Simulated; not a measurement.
# Ga2TeAs2: one candidate of a structure search, part 2 of 3

Aim: relax a trial structure of Ga2TeAs2 and see where it ends.

DFT PBE, scalar-relativistic, plane waves, PAW.

**3. A loose first relaxation**

Input file input.yaml:

```yaml
crystal:
  lattice:
    - [5.08699137, 0.0, 0.0]
    - [-2.54349569, 4.40546376, 0.0]
    - [0.0, 0.0, 5.59248954]
  atoms:
    - { symbol: Ga, position: [0.33333333, 0.66666667, 0.68197789] }
    - { symbol: Ga, position: [0.66666667, 0.33333333, 0.68197789] }
    - { symbol: Te, position: [0.0, 0.0, 0.14882334] }
    - { symbol: As, position: [0.33333333, 0.66666667, 0.10722366] }
    - { symbol: As, position: [0.66666667, 0.33333333, 0.10722366] }
basis:
  ecutwfc: 420
kpoints:
  mp_grid: { grid: [6, 6, 4] }
hamiltonian:
  xc: pbe
scf:
  occupations: { method: gaussian, width: 0.1 }
  lower_state_search: "off"
output:
  forces: true
  stress: true
  eigenvalues: true
relax:
  adjacent_minimum: "off"
  f_tol: 0.04
  max_steps: 70
  cell: { stress_tol: 0.4 }
```

Run with:

```console
> dft run input.yaml --threads 1 --pin off --max-ram 2560MiB --backend cpu --events-out ev --progress --plain --runs-dir out
```

The program printed:

```text
Warning: RAYON_NUM_THREADS=1 ignored (pool sized by the plan → 1); use --threads N
Engine: dft, x86_64-unknown-linux-gnu
Pseudopotentials: kind: paw
Pseudopotential: Ga, paw, valence charge 13, recommended cutoff 420 eV (normal), Ga.paw
Pseudopotential: Te, paw, valence charge 16, recommended cutoff 420 eV (normal), Te.paw
Pseudopotential: As, paw, valence charge 15, recommended cutoff 420 eV (normal), As.paw
Functional definition: PBE
  parameter kappa = 0.804
  parameter beta = 0.06672455060314922
  exchange = pbe_x(kappa = kappa, mu = beta*pi^2/3)
  correlation = pbe_c(beta = beta)
Crystal: 5 atoms, lattice volume = 125.331 Å³
Basis set: ecut = 420 eV, 2461 PW (Γ), exchange–correlation on 72×72×80 points (8 copies of the dense FFT grid, shifted against one another)
Bands: 44, of which v1, the nominal top of the filled ones, is band 36 counted from 1 (35 counted from 0)
Symmetry: 12 space group operations
Space group: P6mm (ITA 183), of the structure as read, at distance tolerance 5.0e-5 Å
k-points: 21 of 144 (time reversal used)
Non-local potential: Ga, projectors of the file, l = 0: 2, l = 1: 2, l = 2: 3, l = 3: 1
Non-local potential: Te, projectors of the file, l = 0: 2, l = 1: 2, l = 2: 2, l = 3: 2
Non-local potential: As, projectors of the file, l = 0: 2, l = 1: 2, l = 2: 3, l = 3: 1
PAW form: soft (Blöchl's): semilocal exchange-correlation on the pseudo side does not see the compensation charge
PAW one-centre angular grid: Ga, 590 points (default); XC on 64 Gauss nodes
PAW one-centre angular grid: Te, 590 points (default); XC on 64 Gauss nodes
PAW one-centre angular grid: As, 590 points (default); XC on 64 Gauss nodes
Initial density: superposition of atomic densities (neutral atoms: chi_scale 0, normalization atom), corrected by the library's trained network
Initial wavefunctions: pseudopotential atomic-orbital guess
Functional: x = pbe(κ = 0.804, μ = 0.2195149727645171), c = pbe(β = 0.06672455060314922)
SCF iter   1: F=—  HF=-24256.181442 eV  |F-HF|=—  |Δ(HF+E_count)|=         —  Δρ=4.95e-3  dr2=1.41e-1  ethr=1.77e-3  ⟨swp⟩=7.1  Hψ=3635  notcnv=0  defer=2
preconditioner: auto → LDOS  [insulator: Δε(μ)=0.143 eV  Ē_g=12.964 eV  σ=0.100 eV  W_gap=0.55  n_scr=28 (ndim 8)  ℏωp=21.5 eV  f_vac=0.038  D(μ)=2.99/eV (n_scr^D=20)  ε∞_Penn≈3.7  β→1.0]
SCF iter   2: F=—  HF=-24256.156986 eV  |F-HF|=—  |Δ(HF+E_count)|=   2.45e-2  Δρ=2.48e-3  dr2=1.35e-2  ethr=1.96e-4  ⟨swp⟩=2.0  Hψ=1336  notcnv=0  defer=46
SCF iter   3: F=—  HF=-24256.154355 eV  |F-HF|=—  |Δ(HF+E_count)|=   2.63e-3  Δρ=1.54e-3  dr2=5.20e-3  ethr=1.87e-5  ⟨swp⟩=2.0  Hψ=1689  notcnv=0  defer=46
SCF iter   4: F=—  HF=-24256.153132 eV  |F-HF|=—  |Δ(HF+E_count)|=   1.22e-3  Δρ=4.71e-4  dr2=8.23e-4  ethr=7.22e-6  ⟨swp⟩=2.0  Hψ=1616  notcnv=0  defer=46
SCF iter   5: F=—  HF=-24256.152986 eV  |F-HF|=—  |Δ(HF+E_count)|=   1.46e-4  Δρ=1.52e-4  dr2=3.06e-5  ethr=1.14e-6  ⟨swp⟩=2.6  Hψ=1427  notcnv=0  defer=46
SCF iter   6: F=—  HF=-24256.152982 eV  |F-HF|=—  |Δ(HF+E_count)|=   4.26e-6  Δρ=6.46e-5  dr2=6.39e-6  ethr=4.25e-8  ⟨swp⟩=2.0  Hψ=1323  notcnv=0  defer=42
SCF iter   7: F=—  HF=-24256.152982 eV  |F-HF|=—  |Δ(HF+E_count)|=   5.19e-8  Δρ=1.70e-5  dr2=3.89e-7  ethr=8.88e-9  ⟨swp⟩=2.0  Hψ=1632  notcnv=0  defer=42
SCF iter   8: F=-24256.152982 eV  HF=-24256.152982 eV  |F-HF|=9.45e-9  |Δ(HF+E_count)|=   2.28e-7  Δρ=5.32e-6  dr2=4.26e-8  ethr=1.39e-10  ⟨swp⟩=10.3  Hψ=4044  notcnv=0
SCF 1 converged in 8 iterations: F = -24256.152982 eV  dr2 = 4.26e-8
relax step   1: F+E_penalty+E_count = -24256.15298197 eV  Δ(F+E_penalty+E_count) = +0.000e0 eV  max|allowed force component| = 1.559e0 eV/Å  Δτ_max = 0.0000 Å  P = +3.067 GPa  Ω = 125.331 Å³  (8 SCF iters, dr2 threshold 1.00e-7 eV, accepted)
Crystal: 5 atoms, lattice volume = 123.445 Å³
Basis set: ecut = 420 eV, 2435 PW (Γ), exchange–correlation on 72×72×80 points (8 copies of the dense FFT grid, shifted against one another)
Initial density: handed on by an earlier stage of this run
Initial wavefunctions: those handed on with the density
iter 1 solved again at ethr=8.31e-5 eV; its pass at ethr=3.10e-3 eV (dr2=5.99e-2 eV) is discarded
SCF iter   1: F=—  HF=-24256.729025 eV  |F-HF|=—  |Δ(HF+E_count)|=         —  Δρ=9.63e-3  dr2=5.96e-2  ethr=8.31e-5  ⟨swp⟩=1.9  Hψ=5252  notcnv=0
preconditioner: auto → LDOS  [metal: Δε(μ)=0.014 eV  Ē_g=12.975 eV  σ=0.100 eV  W_gap=0.08  n_scr=28 (ndim 8)  ℏωp=21.7 eV  f_vac=0.032  D(μ)=3.37/eV (n_scr^D=20)  β→1.0]
SCF iter   2: F=—  HF=-24256.725223 eV  |F-HF|=—  |Δ(HF+E_count)|=   3.80e-3  Δρ=2.96e-3  dr2=1.31e-2  ethr=8.27e-5  ⟨swp⟩=3.0  Hψ=1611  notcnv=0
SCF iter   3: F=—  HF=-24256.722138 eV  |F-HF|=—  |Δ(HF+E_count)|=   3.09e-3  Δρ=9.04e-4  dr2=1.66e-3  ethr=1.81e-5  ⟨swp⟩=2.0  Hψ=1772  notcnv=0
SCF iter   4: F=—  HF=-24256.721689 eV  |F-HF|=—  |Δ(HF+E_count)|=   4.49e-4  Δρ=3.37e-4  dr2=2.35e-4  ethr=2.30e-6  ⟨swp⟩=2.0  Hψ=1577  notcnv=0
SCF iter   5: F=—  HF=-24256.721649 eV  |F-HF|=—  |Δ(HF+E_count)|=   3.95e-5  Δρ=1.54e-4  dr2=3.12e-5  ethr=3.27e-7  ⟨swp⟩=2.0  Hψ=1359  notcnv=0
SCF iter   6: F=—  HF=-24256.721652 eV  |F-HF|=—  |Δ(HF+E_count)|=   2.61e-6  Δρ=6.26e-5  dr2=8.88e-6  ethr=4.33e-8  ⟨swp⟩=2.0  Hψ=1365  notcnv=0
SCF iter   7: F=—  HF=-24256.721652 eV  |F-HF|=—  |Δ(HF+E_count)|=   7.04e-8  Δρ=1.98e-5  dr2=7.25e-7  ethr=1.23e-8  ⟨swp⟩=2.0  Hψ=1368  notcnv=0
SCF iter   8: F=-24256.721652 eV  HF=-24256.721652 eV  |F-HF|=3.67e-8  |Δ(HF+E_count)|=   1.72e-7  Δρ=6.62e-6  dr2=5.96e-8  ethr=6.94e-10  ⟨swp⟩=7.0  Hψ=4202  notcnv=0
SCF 2 converged in 8 iterations: F = -24256.721652 eV  dr2 = 5.96e-8
relax step   2: F+E_penalty+E_count = -24256.72165195 eV  Δ(F+E_penalty+E_count) = -5.687e-1 eV  max|allowed force component| = 8.375e-1 eV/Å  Δτ_max = 0.1437 Å  P = +0.642 GPa  Ω = 123.445 Å³  energy of the carried Pulay correction = +3.445e-4 eV  (8 SCF iters, dr2 threshold 5.00e-7 eV, accepted)
Crystal: 5 atoms, lattice volume = 119.805 Å³
Basis set: ecut = 420 eV, 2363 PW (Γ), exchange–correlation on 72×72×80 points (8 copies of the dense FFT grid, shifted against one another)
iter 1 solved again at ethr=6.32e-5 eV; its pass at ethr=3.10e-3 eV (dr2=4.55e-2 eV) is discarded
SCF iter   1: F=—  HF=-24256.737052 eV  |F-HF|=—  |Δ(HF+E_count)|=         —  Δρ=8.00e-3  dr2=4.64e-2  ethr=6.32e-5  ⟨swp⟩=2.0  Hψ=5945  notcnv=0
preconditioner: auto → LDOS  [metal: Δε(μ)=0.076 eV  Ē_g=13.089 eV  σ=0.100 eV  W_gap=0.41  n_scr=28 (ndim 8)  ℏωp=22.0 eV  f_vac=0.029  D(μ)=2.53/eV (n_scr^D=20)  β→1.0]
SCF iter   2: F=—  HF=-24256.732275 eV  |F-HF|=—  |Δ(HF+E_count)|=   4.78e-3  Δρ=2.63e-3  dr2=1.28e-2  ethr=6.32e-5  ⟨swp⟩=3.0  Hψ=1673  notcnv=0
SCF iter   3: F=—  HF=-24256.728425 eV  |F-HF|=—  |Δ(HF+E_count)|=   3.85e-3  Δρ=6.09e-4  dr2=9.48e-4  ethr=1.77e-5  ⟨swp⟩=2.0  Hψ=1493  notcnv=0
SCF iter   4: F=—  HF=-24256.728185 eV  |F-HF|=—  |Δ(HF+E_count)|=   2.40e-4  Δρ=1.35e-4  dr2=2.60e-5  ethr=1.32e-6  ⟨swp⟩=2.0  Hψ=1671  notcnv=0
SCF iter   5: F=—  HF=-24256.728176 eV  |F-HF|=—  |Δ(HF+E_count)|=   8.40e-6  Δρ=4.37e-5  dr2=3.30e-6  ethr=3.61e-8  ⟨swp⟩=2.0  Hψ=1684  notcnv=0
SCF iter   6: F=—  HF=-24256.728177 eV  |F-HF|=—  |Δ(HF+E_count)|=   4.80e-7  Δρ=2.03e-5  dr2=5.73e-7  ethr=6.94e-10  ⟨swp⟩=9.2  Hψ=5222  notcnv=0
SCF iter   7: F=-24256.728177 eV  HF=-24256.728177 eV  |F-HF|=2.80e-9  |Δ(HF+E_count)|=   1.32e-7  Δρ=5.00e-6  dr2=2.28e-8  ethr=6.94e-10  ⟨swp⟩=6.2  Hψ=4202  notcnv=0
SCF 3 converged in 7 iterations: F = -24256.728177 eV  dr2 = 2.28e-8
relax step   3: F+E_penalty+E_count = -24256.72817651 eV  Δ(F+E_penalty+E_count) = -6.525e-3 eV  max|allowed force component| = 4.779e-1 eV/Å  Δτ_max = 0.1201 Å  P = +1.981 GPa  Ω = 119.805 Å³  energy of the carried Pulay correction = +1.024e-3 eV  (7 SCF iters, dr2 threshold 5.00e-7 eV, accepted)
[... from here on, the SCF cycles and remarks between the steps are left out ...]
relax step   4: F+E_penalty+E_count = -24256.86413669 eV  Δ(F+E_penalty+E_count) = -1.360e-1 eV  max|allowed force component| = 4.910e-2 eV/Å  Δτ_max = 0.0378 Å  P = +0.203 GPa  Ω = 123.239 Å³  energy of the carried Pulay correction = +3.824e-4 eV  (7 SCF iters, dr2 threshold 5.00e-7 eV, accepted)
relax step   5: F+E_penalty+E_count = -24256.86746609 eV  Δ(F+E_penalty+E_count) = -3.329e-3 eV  max|allowed force component| = 7.047e-2 eV/Å  Δτ_max = 0.0319 Å  P = +0.121 GPa  Ω = 123.425 Å³  energy of the carried Pulay correction = +3.483e-4 eV  (5 SCF iters, dr2 threshold 5.00e-7 eV, accepted)
relax step   6: F+E_penalty+E_count = -24256.89570463 eV  Δ(F+E_penalty+E_count) = -2.824e-2 eV  max|allowed force component| = 1.841e-1 eV/Å  Δτ_max = 0.1970 Å  P = -0.115 GPa  Ω = 123.846 Å³  energy of the carried Pulay correction = +2.709e-4 eV  (7 SCF iters, dr2 threshold 3.10e-7 eV, accepted)
relax step   7: F+E_penalty+E_count = -24256.93422450 eV  Δ(F+E_penalty+E_count) = -3.852e-2 eV  max|allowed force component| = 1.487e-1 eV/Å  Δτ_max = 0.1994 Å  P = -0.296 GPa  Ω = 123.825 Å³  energy of the carried Pulay correction = +2.747e-4 eV  (6 SCF iters, dr2 threshold 5.00e-7 eV, accepted)
relax step   8: F+E_penalty+E_count = -24256.96408554 eV  Δ(F+E_penalty+E_count) = -2.986e-2 eV  max|allowed force component| = 1.228e-1 eV/Å  Δτ_max = 0.1950 Å  P = -0.264 GPa  Ω = 122.931 Å³  energy of the carried Pulay correction = +4.394e-4 eV  (6 SCF iters, dr2 threshold 5.00e-7 eV, accepted)
relax step   9: F+E_penalty+E_count = -24257.02175479 eV  Δ(F+E_penalty+E_count) = -5.767e-2 eV  max|allowed force component| = 3.218e-1 eV/Å  Δτ_max = 0.1921 Å  P = -0.389 GPa  Ω = 121.381 Å³  energy of the carried Pulay correction = +7.277e-4 eV  (7 SCF iters, dr2 threshold 5.00e-7 eV, accepted)
relax step  10: F+E_penalty+E_count = -24257.13747493 eV  Δ(F+E_penalty+E_count) = -1.157e-1 eV  max|allowed force component| = 5.012e-1 eV/Å  Δτ_max = 0.1951 Å  P = -0.556 GPa  Ω = 119.797 Å³  energy of the carried Pulay correction = +1.026e-3 eV  (7 SCF iters, dr2 threshold 5.00e-7 eV, accepted)
relax step  11: F+E_penalty+E_count = -24257.31252956 eV  Δ(F+E_penalty+E_count) = -1.751e-1 eV  max|allowed force component| = 6.829e-1 eV/Å  Δτ_max = 0.1951 Å  P = -0.433 GPa  Ω = 118.165 Å³  energy of the carried Pulay correction = +1.338e-3 eV  (6 SCF iters, dr2 threshold 5.00e-7 eV, accepted)
relax step  12: F+E_penalty+E_count = -24257.50226312 eV  Δ(F+E_penalty+E_count) = -1.897e-1 eV  max|allowed force component| = 4.759e-1 eV/Å  Δτ_max = 0.2000 Å  P = +0.398 GPa  Ω = 115.601 Å³  energy of the carried Pulay correction = +1.835e-3 eV  (6 SCF iters, dr2 threshold 5.00e-7 eV, accepted)
relax step  13: F+E_penalty+E_count = -24257.58776068 eV  Δ(F+E_penalty+E_count) = -8.550e-2 eV  max|allowed force component| = 1.534e-1 eV/Å  Δτ_max = 0.1950 Å  P = +0.419 GPa  Ω = 115.853 Å³  energy of the carried Pulay correction = +1.786e-3 eV  (6 SCF iters, dr2 threshold 5.00e-7 eV, accepted)
relax step  14: F+E_penalty+E_count = -24257.59176512 eV  Δ(F+E_penalty+E_count) = -4.004e-3 eV  max|allowed force component| = 1.166e-1 eV/Å  Δτ_max = 0.0361 Å  P = +0.419 GPa  Ω = 116.370 Å³  energy of the carried Pulay correction = +1.685e-3 eV  (5 SCF iters, dr2 threshold 5.00e-7 eV, accepted)
relax step  15: F+E_penalty+E_count = -24257.59387367 eV  Δ(F+E_penalty+E_count) = -2.109e-3 eV  max|allowed force component| = 1.866e-2 eV/Å  Δτ_max = 0.0157 Å  P = -0.456 GPa  Ω = 118.248 Å³  energy of the carried Pulay correction = +1.322e-3 eV  (5 SCF iters, dr2 threshold 5.00e-7 eV, accepted)
relax step  16: F+E_penalty+E_count = -24257.59564534 eV  Δ(F+E_penalty+E_count) = -1.772e-3 eV  max|allowed force component| = 2.312e-2 eV/Å  Δτ_max = 0.0218 Å  P = -0.276 GPa  Ω = 118.071 Å³  energy of the carried Pulay correction = +1.356e-3 eV  (5 SCF iters, dr2 threshold 5.00e-7 eV, accepted)
Initial wavefunctions: pseudopotential atomic-orbital guess (no wavefunctions were taken with the density)
iter 1 solved again at ethr=1.70e-7 eV; its pass at ethr=3.10e-3 eV (dr2=1.22e-4 eV) is discarded
SCF iter   1: F=—  HF=-24257.594238 eV  |F-HF|=—  |Δ(HF+E_count)|=         —  Δρ=5.48e-5  dr2=1.06e-6  ethr=1.70e-7  ⟨swp⟩=3.1  Hψ=5924  notcnv=0
preconditioner: auto → LDOS  [metal: Δε(μ)=0.054 eV  Ē_g=13.145 eV  σ=0.100 eV  W_gap=0.30  n_scr=22 (ndim 8)  ℏωp=22.1 eV  f_vac=0.041  D(μ)=2.64/eV (n_scr^D=20)  β→1.0]
SCF iter   2: F=—  HF=-24257.594246 eV  |F-HF|=—  |Δ(HF+E_count)|=   7.51e-6  Δρ=5.77e-5  dr2=2.02e-6  ethr=1.47e-9  ⟨swp⟩=2.5  Hψ=1697  notcnv=0
SCF iter   3: F=—  HF=-24257.594243 eV  |F-HF|=—  |Δ(HF+E_count)|=   2.55e-6  Δρ=2.13e-5  dr2=3.63e-7  ethr=1.47e-9  ⟨swp⟩=2.2  Hψ=1692  notcnv=0
SCF iter   4: F=—  HF=-24257.594243 eV  |F-HF|=—  |Δ(HF+E_count)|=   4.36e-7  Δρ=4.04e-6  dr2=1.53e-8  ethr=5.04e-10  ⟨swp⟩=2.0  Hψ=1356  notcnv=0
SCF iter   5: F=-24257.594243 eV  HF=-24257.594243 eV  |F-HF|=1.01e-9  |Δ(HF+E_count)|=   2.20e-8  Δρ=8.22e-7  dr2=1.00e-9  ethr=4.44e-12  ⟨swp⟩=4.1  Hψ=4356  notcnv=0
SCF 17 converged in 5 iterations: F = -24257.594243 eV  dr2 = 1.00e-9
relax step  17: F+E_penalty+E_count = -24257.59424269 eV  Δ(F+E_penalty+E_count) = +1.403e-3 eV  max|allowed force component| = 2.319e-2 eV/Å  Δτ_max = 0.0000 Å  P = -0.275 GPa  Ω = 118.071 Å³  stress off target by 3.09e-1 GPa  SCF on the basis re-selected at this cell (its energy is not comparable with the rows above)  (5 SCF iters)
basis re-selected at this cell: Δ(F+E_penalty+E_count) = +1.403e-3 eV, ΔP = +0.001 GPa vs the last step (what re-selecting the basis moved, of the pressure what is left beyond the Pulay correction that the steps carried, after the strain that the cell walked since its last selection, with what the two solves' SCF thresholds leave and, on support functions, any second-order correction that the steps lacked; it is no measure of the basis error at this ecutwfc). This SCF's stress stands 3.09e-1 GPa from its target on what of the cell is left free (relax.cell.stress_tol is 4.00e-1 GPa) and its largest allowed force component is 2.32e-2 eV/Å (relax.f_tol is 4.00e-2 eV/Å): within both
SCF converged after 5 iterations
Free energy (F): -24257.594243 eV
Harris-Foulkes:  -24257.594243 eV  (|F-HF|=1.01e-9)
Internal energy: -24257.581060 eV  (E = F + TS)
E sigma→0 (E₀):  -24257.587651 eV
Entropy (-TS):   -0.013182 eV (-2.636 meV/atom)
Fermi energy:    9.300892 eV
--- Per-component energies (eV) ---
  E_band       = -839.904004
  E_kinetic    = 612.251234
  E_local      = -8547.247504  (includes V_loc(G=0)·N_el)
  E_nonlocal   = -806.877677
  E_hartree    = 4502.501285
  E_xc         = -420.032618
  E_vxc        = -376.860610  (∫ρ·V_xc dr)
  E_paw        = -12303.001211  (= ΣΔE_a)
  E_vpaw       = -726.169047  (= ΣTr[D̂ρ^β])
  E_aug_tail   = -0.000390  (compensation charges beyond the density's cutoff)
  E_ewald      = -7295.174180
  E_smearing   = -0.013182  (= −TS)
  E_closure    = -0.000000  (closes the sum)
  Σ components = -24257.594243   (vs F -24257.594243, Δ=0.00e0)
--- Forces (eV/Å), atoms counted from 1 ---
  atom   1  Ga     0.00000000     0.00000000     0.01496552
  atom   2  Ga     0.00000000    -0.00000000     0.01496552
  atom   3  Te     0.00000000    -0.00000000     0.01644255
  atom   4  As     0.00000000    -0.00000000    -0.02318787
  atom   5  As     0.00000000     0.00000000    -0.02318787
  max |Σ_I F_I| component: 2.13e-6 eV/Å
--- Stress (GPa, compression-positive) ---
       -0.308628       0.000000       0.000000
        0.000000      -0.308628      -0.000000
        0.000000      -0.000000      -0.206985
  P = ⅓ Tr σ = -0.2747 GPa (-2.747 kbar)
--- Band table (eV; the first three rows and the last of 21) ---
  k-point 0: bands = ["-27.9459", "-27.9459", "-27.8097", "-27.8097", "-27.7662", "-26.6416", "-26.6416", "-26.6231", "-26.6231", "-26.5977", "-26.5977", "-26.5935", "-26.5869", "-26.5869", "-26.5719", "-5.8209", "-5.7627", "-5.7627", "-5.7150", "-5.7150", "-5.7100", "-5.7100", "-5.6525", "-5.6326", "-5.6326", "-3.9143", "-1.5705", "0.8347", "2.9843", "5.3587", "5.9763", "5.9763", "6.0811", "6.0811", "7.8916", "8.3733", "9.0113", "9.5081", "9.5081", "10.7395", "10.7395", "14.2876", "14.6998", "14.6998"]
  k-point 1: bands = ["-27.9459", "-27.9459", "-27.8097", "-27.8097", "-27.7662", "-26.6416", "-26.6416", "-26.6231", "-26.6231", "-26.5977", "-26.5977", "-26.5935", "-26.5869", "-26.5869", "-26.5718", "-5.8132", "-5.7627", "-5.7627", "-5.7158", "-5.7158", "-5.7100", "-5.7100", "-5.6473", "-5.6329", "-5.6329", "-3.7001", "-2.0353", "0.8662", "2.9998", "6.1550", "6.1550", "6.1660", "6.1660", "6.1746", "6.4970", "8.8812", "8.9416", "8.9416", "10.2590", "10.2590", "10.5609", "13.4837", "15.6584", "15.6584"]
  k-point 2: bands = ["-27.9459", "-27.9459", "-27.8097", "-27.8097", "-27.7662", "-26.6416", "-26.6416", "-26.6231", "-26.6231", "-26.5977", "-26.5977", "-26.5934", "-26.5869", "-26.5869", "-26.5717", "-5.8059", "-5.7626", "-5.7626", "-5.7165", "-5.7165", "-5.7099", "-5.7099", "-5.6422", "-5.6332", "-5.6332", "-3.2908", "-2.6645", "0.8997", "3.0235", "5.9203", "6.2601", "6.2601", "6.3924", "6.3924", "7.0057", "8.3965", "8.3965", "9.3479", "9.8607", "9.8607", "11.2509", "12.7744", "15.0533", "16.8230"]
  k-point 20: bands = ["-27.9458", "-27.9458", "-27.8097", "-27.8097", "-27.7660", "-26.6533", "-26.6350", "-26.6350", "-26.6112", "-26.5989", "-26.5923", "-26.5923", "-26.5857", "-26.5798", "-26.5798", "-5.8931", "-5.7821", "-5.7821", "-5.7392", "-5.6822", "-5.6822", "-5.6541", "-5.6541", "-5.6210", "-5.5889", "-2.0871", "-1.4943", "-1.4943", "1.6486", "1.6486", "4.4918", "8.0161", "8.0161", "8.0648", "9.1299", "9.1299", "10.0060", "10.7962", "10.7962", "11.7288", "11.7288", "13.5217", "15.3293", "15.5269"]
--- Relaxed structure (16 steps of the walk, 16 accepted, 1 SCFs on fresh bases) ---
  F+E_penalty+E_count = -24257.59424269 eV   max|allowed force component| = 2.319e-2 eV/Å   (the final SCF, on the basis selected at the relaxed cell)
  cell:  # Å, volume = 118.0709 Å³
    - [4.956900494209243, 2.812927590689454e-9, 6.65941659955042e-18]
    - [-2.478450249540689, 4.29280175061038, -3.748646709387905e-18]
    - [7.321167847185654e-18, -5.318188468364049e-19, 5.548705892089218]
  atoms:
    - { symbol: Ga, position: [0.3333333333333333, 0.6666666666666666, 0.5855444720238374] }
    - { symbol: Ga, position: [0.6666666666666666, 0.3333333333333333, 0.5855444720238374] }
    - { symbol: Te, position: [-1.8064918633590736e-17, 1.1837329181972798e-26, 0.4448368934714448] }
    - { symbol: As, position: [0.3333333333333333, 0.6666666666666666, 0.05565030124044018] }
    - { symbol: As, position: [0.6666666666666666, 0.3333333333333333, 0.05565030124044018] }
```

It took 2.8 min on 1 thread of Intel Xeon Platinum 8375C at 2.90GHz (Ice Lake), shared host; peak memory 0.49 GiB.

The steps of the relaxation:

| step | energy from step 1 (eV/cell) | largest force component (eV/Å) | pressure (GPa) | volume (Å³) |
| --- | --- | --- | --- | --- |
| 1 | 0.0000 | 1.5590 | 3.07 | 125.33 |
| 2 | -0.5687 | 0.8375 | 0.64 | 123.44 |
| 3 | -0.5752 | 0.4779 | 1.98 | 119.81 |
| 4 | -0.7112 | 0.0491 | 0.20 | 123.24 |
| 5 | -0.7145 | 0.0705 | 0.12 | 123.42 |
| 6 | -0.7427 | 0.1841 | -0.11 | 123.85 |
| 7 | -0.7812 | 0.1487 | -0.30 | 123.83 |
| 8 | -0.8111 | 0.1228 | -0.26 | 122.93 |
| 9 | -0.8688 | 0.3218 | -0.39 | 121.38 |
| 10 | -0.9845 | 0.5012 | -0.56 | 119.80 |
| 11 | -1.1595 | 0.6829 | -0.43 | 118.17 |
| 12 | -1.3493 | 0.4759 | 0.40 | 115.60 |
| 13 | -1.4348 | 0.1534 | 0.42 | 115.85 |
| 14 | -1.4388 | 0.1166 | 0.42 | 116.37 |
| 15 | -1.4409 | 0.0187 | -0.46 | 118.25 |
| 16 | -1.4427 | 0.0231 | -0.28 | 118.07 |
| 17 | -1.4413 | 0.0232 | -0.27 | 118.07 |

Step 1 is the start. Step 17 repeats the geometry before it on a plane-wave basis chosen anew for that cell, so its energy need not be comparable with the rows above.

|  | before | after | change |
| --- | --- | --- | --- |
| a (Å) | 5.087 | 4.957 | -2.6 % |
| b (Å) | 5.087 | 4.957 | -2.6 % |
| c (Å) | 5.592 | 5.549 | -0.8 % |
| volume (Å³/atom) | 25.07 | 23.61 | -5.8 % |
| shortest distance (Å) | 2.378 | 2.608 | +9.7 % |
| space group (0.01 Å) | P6mm | P6mm | same |

Forces and stress were held to the start's 12 operations: a distortion of lower symmetry was not tested.

(Part 2 of 3 ends here.)
